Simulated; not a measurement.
**H on a two-dimensional sheet of Ta₂N of the M2X type: a line through an energy map**

Aim: follow the energy of H on a two-dimensional sheet of Ta₂N of the M2X type (3 atoms of substrate and one adsorbate in a 1 × 1 cell) along one coordinate, height of H4 above the plane of Ta1, with the other held at position of H4 along the long diagonal of the hexagonal surface cell, from above Ta1 = 1.77 Å.

Computed with an electronic-structure code (DFT PBE+D3(BJ), scalar-relativistic, plane waves, PAW, unless a step's input says otherwise).

28 further runs of the same task are left out: 1 that didn't finish, 27 set aside as unsound or not needed.

## Step 1: The structure to begin with

The structure is trigonal, space group P3m1 (No. 156). The conventional cell has a = 3.071 Å, b = 3.071 Å, c = 19.357 Å, α = 90.00°, β = 90.00°, γ = 120.00°. Ta (site symmetry 3m) is surrounded by 3 H at 1.84 Å and 3 N at 2.13 Å. Ta (site symmetry 3m) is surrounded by 3 N at 2.13 Å. Around N (site symmetry 3m) lie 6 Ta at 2.13 Å. H (site symmetry 3m) is surrounded by 3 Ta at 1.84 Å.

Coordinates:

```xyz
4
Lattice="3.0709 0.0000 0.0000 -1.5354 2.6594 0.0000 0.0000 0.0000 19.3570" Properties=species:S:1:pos:R:3 pbc="T T T"
Ta    0.0000    1.7730    6.3570
Ta    1.5354    0.8865    4.0000
N     0.0000    0.0000    5.1785
H     1.5354    0.8865    6.8670
```

This is the geometry of the first run shown, built on a cell relaxed beforehand with the same method.

## Step 2: The scan

Atoms count from 1 in the order of the input.

H is moved along a line over the surface and along the normal, above a rigid substrate.

- position of H4 along the long diagonal of the hexagonal surface cell, from above Ta1: 9 values from 0.00 to 4.73 Å, periodic
- height of H4 above the plane of Ta1: 8 values from 0.51 to 3.77 Å

Nothing else is relaxed. Points are written as (first, second).

## Step 3: Point (1.77 Å, 0.51 Å)

A dipole layer in the vacuum cancels the field that periodic copies would set up if the slab's two faces differ.

The input, input.yaml:

```yaml
crystal:
  lattice:
    - [3.0708588097, 0.0, 0.0]
    - [-1.5354294049, 2.6594417407, 0.0]
    - [0.0, 0.0, 19.3570194332]
  atoms:
    - { symbol: Ta, position: [0.3333333333, 0.6666666667, 0.328409002] }
    - { symbol: Ta, position: [0.6666666667, 0.3333333333, 0.206643384] }
    - { symbol: "N", position: [0.0, 0.0, 0.267526193] }
    - { symbol: H, position: [0.6666666667, 0.3333333333, 0.3547560334], spin: 1.0 }
basis:
  ecutwfc: 420
kpoints:
  mp_grid: { grid: [9, 9, 1] }
hamiltonian:
  xc: pbe
  pseudopotentials: { kind: paw, paw: { folder: soft_1 } }
  dispersion: d3bj
scf:
  occupations: { method: gaussian, width: 0.1 }
output:
  forces: true
  eigenvalues: true
  populations: true
magnetization:
  spin_polarized: true
efield:
  axis: 3
  dipole_correction: true
  ramp_width: 0.04
```

Started as:

```bash
$ dft run input.yaml --threads 1 --pin off --max-ram 3072MiB --backend cpu --events-out ev --progress --plain --runs-dir out
```

Log, shortened:

```text
Warning: RAYON_NUM_THREADS=1 ignored (pool sized by the plan → 1); use --threads N
[...]
Pseudopotentials: kind: paw
Pseudopotential: Ta, paw, valence charge 13, recommended cutoff 420 eV (normal), <dir>
Pseudopotential: N, paw, valence charge 5, recommended cutoff 420 eV (normal), <dir>
Pseudopotential: H, paw, valence charge 1, recommended cutoff 420 eV (normal), <dir>
Functional definition: PBE
[...]
Crystal: 4 atoms, lattice volume = 158.084 Å³
Basis set: ecut = 420 eV, 3053 PW (Γ), exchange–correlation on 48×48×270 points (8 copies of the dense FFT grid, shifted against one another)
Bands: 21, of which v1, the nominal top of the filled ones, is band 16 counted from 1 (15 counted from 0)
Symmetry: 6 space group operations
k-points: 12 of 81 (time reversal used)
[...]
Starting moments: Σ|m| = 1 μB on 1 of 4 sites
[...]
SCF iter   1: F=—  HF=-20268.933633 eV  |F-HF|=—  |Δ(HF+E_count)|=         —  Δρ=3.98e-2 (↑3.33e-2 ↓3.98e-2)  dr2=1.35e1  dr2_m=2.55e-1  M=0.155 μB ∫|m|=0.197 μB  β_m=0.30  ethr=3.10e-3  p=-0.000 e·Å  D=-1.94e-6 V/Å  ΔV_dip=0.00 eV  dr2_dipole=3.76e-2  V_vac-E_F(+/−)=6.44/6.44 eV  [...]
spin=Collinear: LDOS preconditioning applied to the charge; magnetization (m = ρ↑ − ρ↓) channel mixes plain (no charge-response kernel on spin).
[...]
spin-set hold released at iteration 7 (site moments contracting): the magnetisation degrees of freedom join the quasi-Newton model from the next iteration; the mixer history was flushed
[...]
density mixer auto → msr1: a metal under ldos (density of states about μ 1.42 of a free-electron gas's, 12 screened modes)
[...]
WARN: the starting moments were not kept: the SCF closed with an absolute magnetisation of 1.0e-5 μB, where they sum to 1 μB in size (1 site). That is at most 0.1 of that sum. Measured as dr2_m measures the in/out step, that magnetisation stands 8.0e-12 eV from none, at or under the [...]
SCF converged after 15 iterations
Magnetization: 0.0000 μB (16.0000 up, 16.0000 down)
Absolute magnetization: 0.0000 μB (∫|ρ↑−ρ↓|, with the PAW one-centre terms)
Spin contamination: 0.0000 ħ² per cell (⟨S²⟩ above its minimum at these occupations)
Per-site moments (μB) at R_I (Å): [(1.4497622273523976e-6, 0.7610028333078679), (-9.966890915327554e-7, 0.8781771809795351), (-2.0453809550436326e-7, 0.8781771809795349), (-6.762243783997742e-8, 0.7610028333078679)]
Free energy (F): -20266.982934 eV
[...]
E sigma→0 (E₀):  -20266.979565 eV
Entropy (-TS):   -0.006737 eV (-1.684 meV/atom)
Fermi energy:    1.944682 eV
Dipole field:    D = 0.040401 V/Å  (p = 0.035296 e·Å, saw-weighted, corrected)
Work function:   Φ+ = 4.0879 eV   Φ− = 4.8700 eV
Levels:          The Fermi level and band energies are counted from a zero that moves with the ramp; work functions are not
[...]
--- Forces (eV/Å), atoms counted from 1 ---
  atom   1  Ta     0.00000000     0.00000000    -0.67957414
  atom   2  Ta    -0.00000000    -0.00000000    -0.87645743
  atom   3  N      0.00000000     0.00000000    -0.28449768
  atom   4  H      0.00000000    -0.00000000     1.84052722
[...]
--- Band table (eV; the first three rows and the last of 24) ---
[... band rows left out ...]
[...]
--- Löwdin populations: 4 sites ---
  site symbol       q [e]    m [muB]
     0     Ta     12.5025     0.0000
     1     Ta     12.5393    -0.0000
     2      N      5.5601    -0.0000
     3      H      1.1804    -0.0000
  spilling = 0.006805 (of n_electrons = 32.000000)
```

Run time: 13 s. Hardware: 1 thread of Arm Neoverse V2, shared host; peak memory 0.38 GiB.

From the log: work function 4.09 eV (top face), 4.87 eV (bottom face); dipole along +c 0.035 e·Å per cell.

## Step 4: Point (1.77 Å, 0.93 Å)

Changes to input.yaml since step 3:

```diff
@@ -9,3 +9,3 @@
     - { symbol: "N", position: [0.0, 0.0, 0.267526193] }
-    - { symbol: H, position: [0.6666666667, 0.3333333333, 0.3547560334], spin: 1.0 }
+    - { symbol: H, position: [0.6666666667, 0.3333333333, 0.3764535888], spin: 1.0 }
 basis:
```

Started as:

```bash
$ dft run input.yaml --threads 1 --pin off --max-ram 3072MiB --backend cpu --events-out ev --progress --plain --runs-dir out
```

Log, shortened:

```text
[...]
WARN: the starting moments were not kept: the SCF closed with an absolute magnetisation of 1.7e-5 μB, where they sum to 1 μB in size (1 site). That is at most 0.1 of that sum. Measured as dr2_m measures the in/out step, that magnetisation stands 3.2e-11 eV from none, at or under the [...]
SCF converged after 15 iterations
Magnetization: 0.0000 μB (16.0000 up, 16.0000 down)
Absolute magnetization: 0.0000 μB (∫|ρ↑−ρ↓|, with the PAW one-centre terms)
Spin contamination: 0.0000 ħ² per cell (⟨S²⟩ above its minimum at these occupations)
Per-site moments (μB) at R_I (Å): [(4.289400976905503e-6, 0.8258545953241211), (-3.2220430413442176e-7, 0.8781771809795351), (7.262747815708481e-8, 0.8781771809795349), (-4.111364394545514e-8, 0.8258545953241211)]
Free energy (F): -20267.474989 eV
[...]
E sigma→0 (E₀):  -20267.470179 eV
Entropy (-TS):   -0.009621 eV (-2.405 meV/atom)
Fermi energy:    2.029406 eV
Dipole field:    D = 0.045166 V/Å  (p = 0.039458 e·Å, saw-weighted, corrected)
Work function:   Φ+ = 3.9594 eV   Φ− = 4.8338 eV
Levels:          The Fermi level and band energies are counted from a zero that moves with the ramp; work functions are not
[...]
--- Forces (eV/Å), atoms counted from 1 ---
  atom   1  Ta     0.00000000     0.00000000     0.24462841
  atom   2  Ta    -0.00000000    -0.00000000    -0.77578605
  atom   3  N      0.00000000     0.00000000     0.14978748
  atom   4  H     -0.00000000    -0.00000000     0.38137320
[...]
--- Band table (eV; the first three rows and the last of 24) ---
  k-point 0 ↑: bands = ["-66.8255", "-66.6474", "-33.8271", "-33.1163", "-33.1044", "-33.1044", "-32.7991", "-32.7991", "-15.7545", "-7.6942", "-4.8296", "-4.8296", "-4.0041", "0.0845", "0.9026", "1.0383", "1.0383", "2.7590", "3.0514", "3.0514", "4.0946"]
[...]
--- Löwdin populations: 4 sites ---
  site symbol       q [e]    m [muB]
     0     Ta     12.4845     0.0000
     1     Ta     12.5455    -0.0000
     2      N      5.5601    -0.0000
     3      H      1.1905    -0.0000
  spilling = 0.006856 (of n_electrons = 32.000000)
```

It took 14 s on 1 thread of Arm Neoverse V2, shared host; peak memory 0.38 GiB.

From the log: work function 3.96 eV (top face), 4.83 eV (bottom face); dipole along +c 0.039 e·Å per cell.

## Step 5: Point (1.77 Å, 1.34 Å)

Changes to input.yaml since step 4:

```diff
@@ -9,3 +9,3 @@
     - { symbol: "N", position: [0.0, 0.0, 0.267526193] }
-    - { symbol: H, position: [0.6666666667, 0.3333333333, 0.3764535888], spin: 1.0 }
+    - { symbol: H, position: [0.6666666667, 0.3333333333, 0.3976345356], spin: 1.0 }
 basis:
```

Started as:

```bash
$ dft run input.yaml --threads 1 --pin off --max-ram 3072MiB --backend cpu --events-out ev --progress --plain --runs-dir out
```

Log, shortened:

```text
[...]
WARN: the starting moments were not kept: the SCF closed with an absolute magnetisation of 4.8e-6 μB, where they sum to 1 μB in size (1 site). That is at most 0.1 of that sum. Measured as dr2_m measures the in/out step, that magnetisation stands 2.0e-12 eV from none, at or under the [...]
this state was not tested for a lower state beside it, because the mixer in use, unlike msr1, does not test its closes by its own steps (another_mixer; see scf.mixing.algorithm and scf.lower_state_search)
SCF converged after 19 iterations
Magnetization: -0.0000 μB (16.0000 up, 16.0000 down)
Absolute magnetization: 0.0000 μB (∫|ρ↑−ρ↓|, with the PAW one-centre terms)
Spin contamination: 0.0000 ħ² per cell (⟨S²⟩ above its minimum at these occupations)
Per-site moments (μB) at R_I (Å): [(-9.225463512966437e-7, 0.8781771809795349), (4.354425947990239e-7, 0.8781771809795351), (-1.1011232156827432e-7, 0.8781771809795349), (1.777776630767971e-7, 0.9167334585384731)]
Free energy (F): -20267.303938 eV
[...]
E sigma→0 (E₀):  -20267.299597 eV
Entropy (-TS):   -0.008683 eV (-2.171 meV/atom)
Fermi energy:    1.904853 eV
Dipole field:    D = 0.028802 V/Å  (p = 0.025162 e·Å, saw-weighted, corrected)
Work function:   Φ+ = 4.2921 eV   Φ− = 4.8497 eV
Levels:          The Fermi level and band energies are counted from a zero that moves with the ramp; work functions are not
[...]
--- Forces (eV/Å), atoms counted from 1 ---
  atom   1  Ta    -0.00000000     0.00000000     1.42003216
  atom   2  Ta    -0.00000000    -0.00000000    -0.58886720
  atom   3  N      0.00000000     0.00000000     0.29715175
  atom   4  H      0.00000000    -0.00000000    -1.12831580
[...]
--- Band table (eV; the first three rows and the last of 24) ---
  k-point 0 ↑: bands = ["-66.9736", "-66.7857", "-33.9542", "-33.2450", "-33.2272", "-33.2272", "-32.9362", "-32.9362", "-15.8493", "-7.4088", "-4.9286", "-4.9286", "-3.9457", "-0.2566", "0.8334", "0.9834", "0.9834", "2.8949", "3.0224", "3.0224", "4.0124"]
[...]
--- Löwdin populations: 4 sites ---
  site symbol       q [e]    m [muB]
     0     Ta     12.4769    -0.0000
     1     Ta     12.5483     0.0000
     2      N      5.5650    -0.0000
     3      H      1.1846     0.0000
  spilling = 0.007038 (of n_electrons = 32.000000)
```

It took 14 s on 1 thread of Arm Neoverse V2, shared host; peak memory 0.38 GiB.

This gives work function 4.29 eV (top face), 4.85 eV (bottom face); dipole along +c 0.025 e·Å per cell.

## Step 6: Point (1.77 Å, 1.76 Å)

Changes to input.yaml since step 5:

```diff
@@ -9,3 +9,3 @@
     - { symbol: "N", position: [0.0, 0.0, 0.267526193] }
-    - { symbol: H, position: [0.6666666667, 0.3333333333, 0.3976345356], spin: 1.0 }
+    - { symbol: H, position: [0.6666666667, 0.3333333333, 0.4193320909], spin: 1.0 }
 basis:
```

Started as:

```bash
$ dft run input.yaml --threads 1 --pin off --max-ram 3072MiB --backend cpu --events-out ev --progress --plain --runs-dir out
```

Log, shortened:

```text
[...]
WARN: the starting moments were not kept: the SCF closed with an absolute magnetisation of 1.2e-5 μB, where they sum to 1 μB in size (1 site). That is at most 0.1 of that sum. Measured as dr2_m measures the in/out step, that magnetisation stands 1.3e-11 eV from none, at or under the [...]
this state was not tested for a lower state beside it, because the mixer in use, unlike msr1, does not test its closes by its own steps (another_mixer; see scf.mixing.algorithm and scf.lower_state_search)
SCF converged after 21 iterations
Magnetization: 0.0000 μB (16.0000 up, 16.0000 down)
Absolute magnetization: 0.0000 μB (∫|ρ↑−ρ↓|, with the PAW one-centre terms)
Spin contamination: 0.0000 ħ² per cell (⟨S²⟩ above its minimum at these occupations)
Per-site moments (μB) at R_I (Å): [(-1.351317968012302e-6, 0.8781771809795349), (1.5080738320445111e-6, 0.8781771809795351), (-3.2477453361687096e-7, 0.8781771809795349), (-7.819309466789076e-8, 1.0305065119360266)]
Free energy (F): -20266.656243 eV
[...]
E sigma→0 (E₀):  -20266.653298 eV
Entropy (-TS):   -0.005889 eV (-1.472 meV/atom)
Fermi energy:    1.646841 eV
Dipole field:    D = 0.000412 V/Å  (p = 0.000360 e·Å, saw-weighted, corrected)
Work function:   Φ+ = 4.8830 eV   Φ− = 4.8908 eV
Levels:          The Fermi level and band energies are counted from a zero that moves with the ramp; work functions are not
[...]
--- Forces (eV/Å), atoms counted from 1 ---
  atom   1  Ta     0.00000000     0.00000000     1.95531695
  atom   2  Ta     0.00000000    -0.00000000    -0.42296818
  atom   3  N     -0.00000000     0.00000000     0.38020732
  atom   4  H      0.00000000     0.00000000    -1.91255609
[...]
--- Band table (eV; the first three rows and the last of 24) ---
[... band rows left out ...]
[...]
--- Löwdin populations: 4 sites ---
  site symbol       q [e]    m [muB]
     0     Ta     12.4781    -0.0000
     1     Ta     12.5515     0.0000
     2      N      5.5673    -0.0000
     3      H      1.1701     0.0000
  spilling = 0.007281 (of n_electrons = 32.000000)
```

Wall time 16 s (1 thread of Arm Neoverse V2, shared host); peak memory 0.38 GiB.

This gives work function 4.88 eV.

## Step 7: Point (1.77 Å, 2.17 Å)

Changes to input.yaml since step 6:

```diff
@@ -9,3 +9,3 @@
     - { symbol: "N", position: [0.0, 0.0, 0.267526193] }
-    - { symbol: H, position: [0.6666666667, 0.3333333333, 0.4193320909], spin: 1.0 }
+    - { symbol: H, position: [0.6666666667, 0.3333333333, 0.4405130378], spin: 1.0 }
 basis:
```

Started as:

```bash
$ dft run input.yaml --threads 1 --pin off --max-ram 3072MiB --backend cpu --events-out ev --progress --plain --runs-dir out
```

Log, shortened:

```text
Warning: RAYON_NUM_THREADS=1 ignored (pool sized by the plan → 1); use --threads N
[...]
Pseudopotentials: kind: paw
Pseudopotential: Ta, paw, valence charge 13, recommended cutoff 420 eV (normal), <dir>
Pseudopotential: N, paw, valence charge 5, recommended cutoff 420 eV (normal), <dir>
Pseudopotential: H, paw, valence charge 1, recommended cutoff 420 eV (normal), <dir>
Functional definition: PBE
[...]
Crystal: 4 atoms, lattice volume = 158.084 Å³
Basis set: ecut = 420 eV, 3053 PW (Γ), exchange–correlation on 48×48×270 points (8 copies of the dense FFT grid, shifted against one another)
Bands: 21, of which v1, the nominal top of the filled ones, is band 16 counted from 1 (15 counted from 0)
Symmetry: 6 space group operations
k-points: 12 of 81 (time reversal used)
[...]
Starting moments: Σ|m| = 1 μB on 1 of 4 sites
[...]
WARN: the starting moments were not kept: the SCF closed with an absolute magnetisation of 1.2e-5 μB, where they sum to 1 μB in size (1 site). That is at most 0.1 of that sum. Measured as dr2_m measures the in/out step, that magnetisation stands 1.1e-11 eV from none, at or under the [...]
Per-site moments (μB) at R_I (Å): [(-1.8936360173243483e-6, 0.8781771809795349), (1.4386483322493661e-6, 0.8781771809795351), (6.113097530785898e-7, 0.8781771809795349), (-1.4219369636233576e-6, 1.1559050294699902)]
Free energy (F): -20265.796330 eV
[...]
E sigma→0 (E₀):  -20265.793743 eV
Entropy (-TS):   -0.005174 eV (-1.294 meV/atom)
Fermi energy:    1.396224 eV
Dipole field:    D = -0.029787 V/Å  (p = -0.026023 e·Å, saw-weighted, corrected)
Work function:   Φ+ = 5.4640 eV   Φ− = 4.8873 eV
Levels:          The Fermi level and band energies are counted from a zero that moves with the ramp; work functions are not
[...]
--- Forces (eV/Å), atoms counted from 1 ---
  atom   1  Ta     0.00000000     0.00000000     2.07292072
  atom   2  Ta     0.00000000    -0.00000000    -0.32950320
  atom   3  N      0.00000000     0.00000000     0.39453967
  atom   4  H      0.00000000     0.00000000    -2.13796127
[...]
--- Band table (eV; the first three rows and the last of 24) ---
[... band rows left out ...]
[...]
--- Löwdin populations: 4 sites ---
  site symbol       q [e]    m [muB]
     0     Ta     12.4889    -0.0000
     1     Ta     12.5573     0.0000
     2      N      5.5669     0.0000
     3      H      1.1443    -0.0000
  spilling = 0.007581 (of n_electrons = 32.000000)
```

Wall time 14 s (1 thread of Arm Neoverse V2, shared host); peak memory 0.38 GiB.

This gives work function 5.46 eV (top face), 4.89 eV (bottom face); dipole along +c -0.026 e·Å per cell.

## Step 8: Point (1.77 Å, 2.57 Å)

Changes to input.yaml since step 7:

```diff
@@ -9,3 +9,3 @@
     - { symbol: "N", position: [0.0, 0.0, 0.267526193] }
-    - { symbol: H, position: [0.6666666667, 0.3333333333, 0.4405130378], spin: 1.0 }
+    - { symbol: H, position: [0.6666666667, 0.3333333333, 0.4611773762], spin: 1.0 }
 basis:
```

Started as:

```bash
$ dft run input.yaml --threads 1 --pin off --max-ram 3072MiB --backend cpu --events-out ev --progress --plain --runs-dir out
```

Log, shortened:

```text
Warning: RAYON_NUM_THREADS=1 ignored (pool sized by the plan → 1); use --threads N
[...]
Pseudopotentials: kind: paw
Pseudopotential: Ta, paw, valence charge 13, recommended cutoff 420 eV (normal), <dir>
Pseudopotential: N, paw, valence charge 5, recommended cutoff 420 eV (normal), <dir>
Pseudopotential: H, paw, valence charge 1, recommended cutoff 420 eV (normal), <dir>
Functional definition: PBE
[...]
Crystal: 4 atoms, lattice volume = 158.084 Å³
Basis set: ecut = 420 eV, 3053 PW (Γ), exchange–correlation on 48×48×270 points (8 copies of the dense FFT grid, shifted against one another)
Bands: 21, of which v1, the nominal top of the filled ones, is band 16 counted from 1 (15 counted from 0)
Symmetry: 6 space group operations
k-points: 12 of 81 (time reversal used)
[...]
Starting moments: Σ|m| = 1 μB on 1 of 4 sites
[...]
Free energy (F): -20265.002630 eV
[...]
E sigma→0 (E₀):  -20264.996582 eV
Entropy (-TS):   -0.012096 eV (-3.024 meV/atom)
Fermi energy:    1.279012 eV
Dipole field:    D = -0.048860 V/Å  (p = -0.042685 e·Å, saw-weighted, corrected)
Work function:   Φ+ = 5.7812 eV   Φ− = 4.8354 eV
Levels:          The Fermi level and band energies are counted from a zero that moves with the ramp; work functions are not
[...]
--- Forces (eV/Å), atoms counted from 1 ---
  atom   1  Ta     0.00000000     0.00000000     1.77999011
  atom   2  Ta    -0.00000000    -0.00000000    -0.31213173
  atom   3  N      0.00000000     0.00000000     0.24933826
  atom   4  H      0.00000000     0.00000000    -1.71719021
[...]
--- Band table (eV; the first three rows and the last of 24) ---
[... band rows left out ...]
[...]
--- Löwdin populations: 4 sites ---
  site symbol       q [e]    m [muB]
     0     Ta     12.5104    -0.0777
     1     Ta     12.5653     0.0104
     2      N      5.5627    -0.0108
     3      H      1.1106     0.2339
  spilling = 0.007844 (of n_electrons = 32.000000)
```

It took 14 s on 1 thread of Arm Neoverse V2, shared host; peak memory 0.38 GiB.

Read from this run: work function 5.78 eV (top face), 4.84 eV (bottom face); dipole along +c -0.043 e·Å per cell.

(Continued in part 2 of 2.)
